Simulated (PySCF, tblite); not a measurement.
# C₂H₃F₂OSe radical: geometry, infrared bands and EPR parameters

Wanted: the infrared bands and EPR parameters of C₂H₃F₂OSe radical (`C[Se@@](=O)[C](F)F`), by calculation.

Programs: tblite 0.8.0 and PySCF 2.14.0, with density-fitted response routines of our own. Each step states its level of theory. These are calculated values for one molecule in the gas phase, unless marked as measured. Atoms count from 0, in the outputs and in this text.

**1. The molecule as given**

9 atoms, charge 0, multiplicity 2; geometry from: force field or distance geometry start.

Bonds of the start (Å): C0–Se1 1.90, Se1–O2 1.61, Se1–C3 1.91, C3–F4 1.39, C3–F5 1.40, C0–H6 1.10, C0–H7 1.11, C0–H8 1.11.

**2. Optimising the geometry with GFN2-xTB**

What the job is given:

```
{"job": {"kind": "relax", "xc": "GFN2-xTB", "basis": "xTB"}, "charge": 0, "multiplicity": 2}
C     -1.351500    -0.077100     0.004500
Se     0.283100     0.713800    -0.549100
O      0.429600     2.304500    -0.375200
C      1.859500    -0.311300    -0.200000
F      2.266100    -0.198700     1.119700
F      1.502400    -1.654700    -0.370700
H     -1.856400     0.572100     0.735000
H     -1.967600    -0.294600    -0.887800
H     -1.151700    -1.048100     0.498300
```

On the command line:

```bash
$ OMP_NUM_THREADS=1 python probes_run.py task.json out
```

The driver reads the jobs from task.json and runs them one after another.

The log of the run:

```text
step      E/eV     max force
  0    -608.24030    3.701
  1    -608.64946    3.243
  2    -608.97200    2.306
  3    -609.09337    0.976
  4    -609.16490    0.665
  5    -609.18867    0.527
  6    -609.22432    0.616
  7    -609.25234    0.598
  8    -609.28301    0.622
  9    -609.30736    0.476
 10    -609.33323    0.440
 11    -609.35349    0.333
 12    -609.36229    0.294
 13    -609.36925    0.282
 14    -609.37605    0.295
 15    -609.38355    0.285
 16    -609.39041    0.244
 17    -609.39459    0.138
 18    -609.39631    0.116
 19    -609.39842    0.147
 20    -609.40153    0.179
 21    -609.40462    0.149
 22    -609.40690    0.136
 23    -609.40872    0.123
 24    -609.41115    0.164
 25    -609.41434    0.177
 26    -609.41720    0.145
 27    -609.41884    0.123
 28    -609.41994    0.124
 29    -609.42141    0.133
 30    -609.42326    0.127
 31    -609.42469    0.108
 32    -609.42558    0.089
 33    -609.42640    0.085
 34    -609.42743    0.114
 35    -609.42854    0.104
 36    -609.42938    0.078
 37    -609.42992    0.075
 38    -609.43044    0.089
 39    -609.43115    0.098
 40    -609.43206    0.096
 41    -609.43295    0.089
 42    -609.43386    0.092
 43    -609.43500    0.131
 44    -609.43681    0.171
 45    -609.43904    0.180
 46    -609.44149    0.133
 47    -609.44339    0.201
 48    -609.44533    0.179
 49    -609.44725    0.146
 50    -609.45007    0.214
 51    -609.45307    0.165
 52    -609.45594    0.352
 53    -609.46294    0.223
 54    -609.46605    0.564
 55    -609.47039    0.348
 56    -609.47217    0.239
 57    -609.47420    0.236
 58    -609.47520    0.190
 59    -609.47720    0.190
 60    -609.47874    0.115
 61    -609.47997    0.246
 62    -609.48246    0.337
 63    -609.48576    0.489
 64    -609.49576    0.524
 65    -609.49671    0.605
 66    -609.49832    0.835
 67    -609.50331    0.562
 68    -609.50908    0.283
 69    -609.51637    0.279
 70    -609.51889    0.510
 71    -609.52541    0.424
 72    -609.54889    0.527
 73    -609.57113    0.558
 74    -609.55233    1.165
 75    -609.55185    1.203
 76    -609.56357    0.839
 77    -609.59726    0.195
 78    -609.60420    0.335
 79    -609.61247    0.428
 80    -609.62536    0.251
 81    -609.62793    0.298
 82    -609.63217    0.315
 83    -609.63538    0.165
 84    -609.64001    0.168
 85    -609.64554    0.125
 86    -609.64511    0.314
 87    -609.64779    0.126
 88    -609.64883    0.109
 89    -609.65176    0.156
 90    -609.65483    0.192
 91    -609.65671    0.101
 92    -609.65773    0.098
 93    -609.65864    0.086
 94    -609.65931    0.074
 95    -609.65989    0.084
 96    -609.66014    0.048
 97    -609.66025    0.027
 98    -609.66034    0.035
 99    -609.66046    0.023
100    -609.66057    0.020
101    -609.66065    0.017
102    -609.66068    0.014
103    -609.66069    0.016
104    -609.66071    0.016
105    -609.66075    0.025
106    -609.66082    0.029
107    -609.66093    0.041
108    -609.66111    0.038
109    -609.66138    0.059
110    -609.66182    0.084
111    -609.66257    0.144
112    -609.66425    0.124
113    -609.66790    0.202
114    -609.66502    0.370
115    -609.65577    0.749
116    -609.66912    0.255
117    -609.67254    0.309
118    -609.67782    0.146
119    -609.65264    0.943
120    -609.68141    0.108
121    -609.68364    0.123
122    -609.67080    0.702
123    -609.68721    0.127
124    -609.68895    0.114
125    -609.68939    0.326
126    -609.69183    0.116
127    -609.69262    0.103
128    -609.69496    0.122
129    -609.69624    0.089
130    -609.69876    0.100
131    -609.70169    0.095
132    -609.69901    0.277
133    -609.70294    0.084
134    -609.70314    0.066
135    -609.70331    0.033
136    -609.70335    0.014
137    -609.70336    0.012
138    -609.70337    0.005
```

Relaxation path: (not every step is listed)

| step | energy from step 0 (eV) | largest force (eV/Å) |
| --- | --- | --- |
| 0 | 0.0000 | 3.7007 |
| 1 | -0.4092 | 3.2426 |
| 2 | -0.7317 | 2.3060 |
| 3 | -0.8531 | 0.9762 |
| 4 | -0.9246 | 0.6650 |
| 5 | -0.9484 | 0.5267 |
| 6 | -0.9840 | 0.6162 |
| 7 | -1.0120 | 0.5976 |
| 8 | -1.0427 | 0.6218 |
| 20 | -1.1612 | 0.1786 |
| 32 | -1.1853 | 0.0888 |
| 44 | -1.1965 | 0.1714 |
| 56 | -1.2319 | 0.2390 |
| 68 | -1.2688 | 0.2832 |
| 80 | -1.3851 | 0.2515 |
| 92 | -1.4174 | 0.0978 |
| 104 | -1.4204 | 0.0159 |
| 116 | -1.4288 | 0.2547 |
| 128 | -1.4547 | 0.1216 |
| 133 | -1.4626 | 0.0843 |
| 134 | -1.4628 | 0.0658 |
| 135 | -1.4630 | 0.0333 |
| 136 | -1.4630 | 0.0139 |
| 137 | -1.4631 | 0.0119 |
| 138 | -1.4631 | 0.0054 |

Distances of close pairs at the start and the end, largest changes first:

| bond | before (Å) | after (Å) | change (Å) |
| --- | --- | --- | --- |
| C3–F5 | 1.400 | 1.327 | -0.073 |
| Se1–C3 | 1.913 | 1.980 | +0.067 |
| C0–Se1 | 1.898 | 1.965 | +0.066 |
| C3–F4 | 1.386 | 1.335 | -0.051 |
| C0–H8 | 1.108 | 1.085 | -0.023 |
| Se1–O2 | 1.607 | 1.588 | -0.019 |
| C0–H7 | 1.106 | 1.088 | -0.018 |
| C0–H6 | 1.100 | 1.088 | -0.012 |

The final coordinates are the input of the step that follows.

**3. Harmonic vibrations with GFN2-xTB**

What the job is given:

```
{"job": {"kind": "ir", "xc": "GFN2-xTB", "basis": "xTB"}, "charge": 0, "multiplicity": 2}
C     -1.363077     0.076844     0.171139
Se     0.181476     0.127075    -1.042065
O      0.439640     1.675308    -1.284679
C      1.470907    -0.384599     0.370489
F      1.470839    -1.701594     0.588283
F      2.707576    -0.035014     0.038924
H     -1.194278     0.845516     0.923080
H     -2.252938     0.309893    -0.410164
H     -1.446585    -0.907436     0.619814
```

The log of the run:

```text
mode    cm-1     km/mol
  1      41.9      3.36
  2     123.2      2.67
  3     139.9      4.99
  4     186.9      4.59
  5     239.4      3.93
  6     277.2     15.89
  7     295.6      8.54
  8     450.7     18.08
  9     542.2     29.78
 10     560.3     13.74
 11     817.8     12.31
 12     823.7     35.61
 13     865.0    145.46
 14    1095.2    245.13
 15    1139.6    338.72
 16    1251.3      0.90
 17    1391.5      8.55
 18    1407.3      9.23
 19    3002.2      2.52
 20    3019.7      1.01
 21    3051.2      1.15
```

The strongest bands and the atoms that carry them (share of the mass-weighted mode):

| cm⁻¹ | km/mol | atoms |
| --- | --- | --- |
| 277 | 15.9 | O2 33 %, Se1 24 %, C0 12 %, F5 10 % |
| 451 | 18.1 | C3 65 %, F4 14 %, F5 12 % |
| 542 | 29.8 | C0 61 %, Se1 15 % |
| 560 | 13.7 | C3 35 %, F5 26 %, F4 25 % |
| 824 | 35.6 | H6 45 %, H8 31 %, C0 17 % |
| 865 | 145.5 | O2 84 %, Se1 15 % |
| 1095 | 245.1 | C3 67 %, F4 28 % |
| 1140 | 338.7 | C3 62 %, F5 30 % |

**4. g tensor and hyperfine couplings: B3LYP/def2-TZVP-core+pcH-1**

Same as in step 3 but for these lines:

```diff
@@ -1,2 +1,2 @@
-{"job": {"kind": "ir", "xc": "GFN2-xTB", "basis": "xTB"}, "charge": 0, "multiplicity": 2}
+{"job": {"kind": "epr", "basis": "pcH-1"}, "charge": 0, "multiplicity": 2}
 C     -1.363077     0.076844     0.171139
```

Method: UKS B3LYP, def2-TZVP-core on Se, pcH-1 on C F H O, non-relativistic, mean-field spin-orbit, GIAO.

The log of the run:

```text
UKS, coarse grid
  cycle   1  E = -2754.08489929  |g| = 1.73e+00
  cycle   2  E = -2749.95903426  |g| = 2.91e+00
  cycle   3  E = -2753.70305998  |g| = 1.29e+00
  cycle   4  E = -2754.39675763  |g| = 2.71e-01
  cycle   5  E = -2754.40992240  |g| = 1.97e-01
  cycle   6  E = -2754.42341357  |g| = 4.37e-02
  cycle   7  E = -2754.42399332  |g| = 2.05e-02
  cycle   8  E = -2754.42414903  |g| = 3.08e-03
  cycle   9  E = -2754.42415338  |g| = 1.96e-03
  cycle  10  E = -2754.42415706  |g| = 8.53e-04
UKS, final grid
  cycle   1  E = -2754.42410266  |g| = 1.11e-03
  cycle   2  E = -2754.42410186  |g| = 1.77e-03
  cycle   3  E = -2754.42410322  |g| = 2.46e-04
  cycle   4  E = -2754.42410324  |g| = 7.83e-05
  cycle   5  E = -2754.42410325  |g| = 4.74e-05
  cycle   6  E = -2754.42410325  |g| = 1.62e-05
E = -2754.42410325 Eh   <S^2> = 0.7548 (exact 0.7500)
g shifts (ppm)      1          2          3
  rmc          -261       -261       -261
  gc             27         43         17
  oz_so         486       1178      13817
  total         252        960      13573
hyperfine (MHz)  atom isotope    a_iso     a_fc   dipolar eigenvalues
    0   13C      17.59      17.60     -1.59     -0.61      2.20
    1  77Se     -77.91     -70.40    -93.17    -70.97    164.15
    2   17O      -5.96      -5.01    -21.55      9.93     11.63
    3   13C     387.16     386.84    -68.49    -64.33    132.82
    4   19F     177.90     175.52   -202.30   -185.95    388.25
    5   19F     194.97     192.39   -215.22   -199.71    414.93
    6    1H       0.85       0.81     -3.12     -1.79      4.91
    7    1H      -2.06      -2.05     -1.93     -1.32      3.24
    8    1H      -0.64      -0.65     -2.76     -1.66      4.41
```

It took 1.9 min on 1 thread of Arm Neoverse V2, shared host; peak memory 1.1 GiB.

Principal g values 2.00257, 2.00328, 2.01589; g(iso) = 2.00725, against 2.00232 for a free electron.

Hyperfine couplings; where a row names several nuclei, a(iso) is their mean (it holds for fast rotation or exchange) and the dipolar term the largest among them:

| nuclei | isotope | a(iso) (MHz) | a(iso) (G, at g = 2.0023) | largest dipolar term (MHz) |
| --- | --- | --- | --- | --- |
| C3 | 13C | 387.2 | 138.1 | 132.8 |
| F4, F5 | 19F | 186.4 | 66.5 | 414.9 |
| Se1 | 77Se | -77.9 | -27.8 | 164.1 |
| C0 | 13C | 17.6 | 6.3 | 2.2 |
| O2 | 17O | -6.0 | -2.1 | -21.6 |
| H6, H7, H8 | 1H | -0.6 | -0.2 | 4.9 |

Mulliken spin populations:

| atom | value (e) |
| --- | --- |
| C0 | 0.00 |
| Se1 | 0.10 |
| O2 | 0.06 |
| C3 | 0.71 |
| F4 | 0.06 |
| F5 | 0.06 |
| H6 | 0.01 |
| H7 | 0.00 |
| H8 | 0.00 |

In first order the couplings over 0.8 MHz of 19F give 3 distinct lines over 133.1 G, if the averaged nuclei exchange fast; the same motion can average rows kept apart here too.

The fields below are evaluated on a grid from the run's orbitals.

ELF in a plane through or near 5 of the atoms.

Ten even steps from ' ' (0.00) to '@' (1.00):
```
                                                        
                                                        
                          ....                          
                    ..::======--..                      
                  ..==**%%%%%%##==::                    
                  ..++##%%==++%%**--                    
            ::::    ::++######**::                      
        ..--****++    ::++++++--      ::--::            
        --**%%%%##..::----::--==--::==%%%%%%--          
      ..++##%%**##++##%%##==++%%**--##@@@@@@**..        
        ==**%%****..::####::==##..@@--@@@@%%==..        
              ..--##++==::  ..**%%%%##==--::            
            ..++####**==    ..%%@@@@@@++..              
            --##%%%%%%**..    @@@@@@@@**..              
            ..==**##**==..    **@@@@%%::                
              ....::::..        ::--..                  
                                                        
                                                        
                                                        
                                                        
```
The map spans 10.5 Å across and 9.5 Å up, centred on the molecule. Atoms in the plane (x, y in Å): C0 (1.4, -0.3), O2 (-0.1, 2.2), C3 (-1.5, -0.3), F5 (-2.7, 0.4), H8 (1.3, -1.3).

On the surface of density 0.002 e/bohr³ the electrostatic potential runs from -1.80 V near O2 to 1.58 V near H8.

The spin density lies nearest to C3 60 %; Se1 14 %; F4, F5 about 9 % each.

**5. Results**

| quantity | value |
| --- | --- |
| strongest single infrared mode (GFN2-xTB) | 1140 cm⁻¹, 339 km/mol |
| zero-point energy (GFN2-xTB) | 29.6 kcal/mol |
| g(iso) (B3LYP) | 2.00725 |
| ⟨S²⟩ | 0.755 (exact 0.75) |
| largest a(iso) (averaged by class) | 13C on C3, 387.2 MHz |
| potential on the surface of density 0.002 e/bohr³, 1st and 99th percentile | -1.80 V and 1.58 V |

Relaxing lowered the energy by 1.463 eV in 138 steps; the close pair that moved most is C3–F5, from 1.400 to 1.327 Å. All 21 modes are real, so the xTB geometry is a minimum. The strongest single mode, at 1140 cm⁻¹, moves mainly C3. Unscaled tight-binding wavenumbers are off by several per cent, some by more. Its intensities can rank the bands wrongly. C3 carries the largest spin population, 0.71 e. The isotropic g lies 4.9 ppt above the free-electron value. The hyperfine terms hold no scalar relativity, which the heavier nuclei need. The conformer search found further structures of the same energy, which may be mirror or relabelled copies of this one.
